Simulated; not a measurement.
# GeH₆S (built from SMILES S.[GeH4]): search for a transition state

Aim: find the saddle point of a four-centre ligand exchange that is to form Ge1–S7, H2–H6 and break Ge1–H2, H6–S7, prove it by its vibrations, and relax downhill on both sides to see what it joins.

Method: PBE0-D4, def2-SVP first, then def2-TZVP; program: unnamed code, Gaussian basis.

129 further runs of the same task are left out: 1 that didn't finish, 128 set aside as unsound or not needed.

## 1. The system as given

The guess: 8 atoms, charge 0, spin multiplicity 1.

Atoms are counted from 1 here; the program's logs count them from 0.

Bond lengths: Ge1–H3 1.501 Å, Ge1–H4 1.541 Å, Ge1–H5 1.497 Å, Ge1–S7 2.624 Å, S7–H8 1.328 Å. Angles: H3–Ge1–H4 106.7°, H3–Ge1–H5 120.8°, H3–Ge1–S7 110.6°, H4–Ge1–H5 107.3°, H4–Ge1–S7 98.7°, H5–Ge1–S7 110.4°, Ge1–S7–H8 91.5°.

As a file:

```
Ge   -0.8136   -0.3851   -0.0326
H     1.0628   -0.9754   -0.3852
H    -0.7825   -0.3625   -1.5336
H    -2.0928    0.3592    0.3952
H    -0.7836   -1.6816    0.7142
H     1.4619   -0.2083    0.0672
S     0.9612    1.2781    0.9521
H     0.9867    1.9757   -0.1772
```

Distances that are to change: Ge1–S7 2.62 Å, H2–H6 0.98 Å, Ge1–H2 2.00 Å, H6–S7 1.80 Å.

## 2. Constrained relaxation of the guess

The input, hold/in.yaml:

```yaml
crystal:
  periodic: [false, false, false]
  atoms:
    - {symbol: Ge, position_ang: [-0.813600, -0.385100, -0.032600]}
    - {symbol: H, position_ang: [1.062800, -0.975400, -0.385200]}
    - {symbol: H, position_ang: [-0.782500, -0.362500, -1.533600]}
    - {symbol: H, position_ang: [-2.092800, 0.359200, 0.395200]}
    - {symbol: H, position_ang: [-0.783600, -1.681600, 0.714200]}
    - {symbol: H, position_ang: [1.461900, -0.208300, 0.067200]}
    - {symbol: S, position_ang: [0.961200, 1.278100, 0.952100]}
    - {symbol: H, position_ang: [0.986700, 1.975700, -0.177200]}
basis:
  gaussian: {orbitals: def2-SVP}
hamiltonian: {xc: pbe0, dispersion: d4}
relax: {f_tol: 0.08, max_steps: 120, escape_saddle: false, constraints: [{distance: [0, 6]}, {distance: [1, 5]}, {distance: [0, 1]}, {distance: [5, 6]}]}
```

Run with:

```bash
$ dft run in.yaml --threads 2 --pin off --events-out ev --progress --plain --max-ram 4352MiB
```

After this run come: Force constants to start from; Saddle search in the small basis; Saddle search in triple zeta; Vibrations at the point found; Relaxing after a step of 0.30 Å one way along the mode; Relaxing after a step of 0.30 Å the other way along the mode.

Before running it: what results should come out? Wanted: imaginary mode; barrier from the start side; barrier from the end side; energy of the step; pairs that change; zero-point energy at the saddle.

**Answer**, as computed:

| quantity | value |
| --- | --- |
| imaginary mode | 1423i cm⁻¹ |
| barrier from the start side | 2.183 eV |
| barrier from the end side | 2.410 eV |
| energy of the step | -0.227 eV |
| pairs that change | Ge1–S7 formed, H2–H6 formed, Ge1–H2 broken, H6–S7 broken |
| zero-point energy at the saddle | 1.207 eV |

**Reading.** One imaginary mode, 1423i cm⁻¹, makes this a first-order saddle. Going downhill both ways gives the intended start and end. At PBE0-D4/def2-TZVP the electronic barrier is 2.183 eV, about 85 kT at 298 K, and the step runs 0.227 eV downhill. The barrier is thin enough for tunnelling; the leading (Wigner) term alone is a factor of 3.0 at 298 K. The ends are the nearest minima, not always the lowest complexes.

Time and hardware: 136 of the runs behind this (inputs of 2 to 8 atoms) took 0.1 to 62 s of wall time each (median 2 s), on 2 threads (processor not recorded). Among them: PBE0-D4/def2-TZVP relaxation (4 runs, 2 to 6 atoms), 0.15 to 8 s each; PBE0-D4/def2-TZVPP (7 runs, 2 to 8 atoms), 0.1 to 2.4 s each; PBE0-D4/def2-SVP (2 runs, 8 atoms), 9 to 42 s each; PBE0-D4/def2-TZVP vibrational analysis (7 runs, 2 to 8 atoms), 0.2 to 62 s each; PBE0-D4/def2-TZVP (2 runs, 8 atoms), 27 to 45 s each. Each time covers all that its run computed. The program was a development build.
